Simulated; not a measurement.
## NaSn: a search for lower mean-field states, step by step

Computed with the Python package of the program (0.2.0).

At the Python prompt:
```pycon
>>> import dft as az
>>> import numpy as np
>>> system = (
...     az.Crystal.molecule()
...     .atom("Na", (0.0, 0.0, 0.0))
...     .atom("Sn", (0.0, 0.0, 2.925))
... )
>>> symbols = [site.symbol for site in system.cartesian_sites]
>>> start = np.array([site.position_ang for site in system.cartesian_sites])
>>> for factor in [1.0, 1.5]:
...     xyz = (start - start.mean(axis=0)) * factor
...     scaled = az.Crystal.molecule()
...     for symbol, place in zip(symbols, xyz):
...         scaled = scaled.atom(symbol, place.tolist())
...     model = (
...         scaled.calculation()
...         .basis(gaussian="def2-SVP")
...         .functional("hf")
...         .spin("collinear", total=1)
...     )
...     for search in ("off", "standard"):
...         try:
...             summary = model.scf(lower_state_search=search).run(threads=1).report
...         except az.DftError as error:
...             print(f"x{factor} search {search}: {type(error).__name__}")
...             continue
...         state = summary["mean_field"]["state"]
...         print(f"all distances x{factor}, search {search:8s} E = {summary['free_energy_ev']:.5f} eV  <S^2> = {abs(state['spin_squared']):.3f}  other states met: {len(summary['mean_field']['others'])}")
...
all distances x1.0, search off      E = -10207.73915 eV  <S^2> = 1.070  other states met: 0
all distances x1.0, search standard E = -10208.10135 eV  <S^2> = 1.650  other states met: 10
all distances x1.5, search off      E = -10207.82596 eV  <S^2> = 1.656  other states met: 0
all distances x1.5, search standard E = -10207.82596 eV  <S^2> = 1.656  other states met: 8
```

What to keep in mind:
- The settings weren't tested for convergence.
- The count of other states can hold repeated and symmetry-equivalent ends of the search; scaling all distances is a test, and for more than two atoms no physical path.
- def2 sets replace the cores of elements past krypton by effective core potentials.
- The species is open-shell (spin multiplicity 2).
- The expectation value of S² is noticeably off S(S+1) in at least one run, so that state is spin-contaminated.
- The spin state was assumed, and another may lie lower.
- Run time: 4.7 s on 1 thread of Intel(R) Xeon(R) Platinum 8488C (Sapphire Rapids) (shared host), peak memory 0.17 GiB.

(Lines on the test bed's own set-up are left out of the output.)
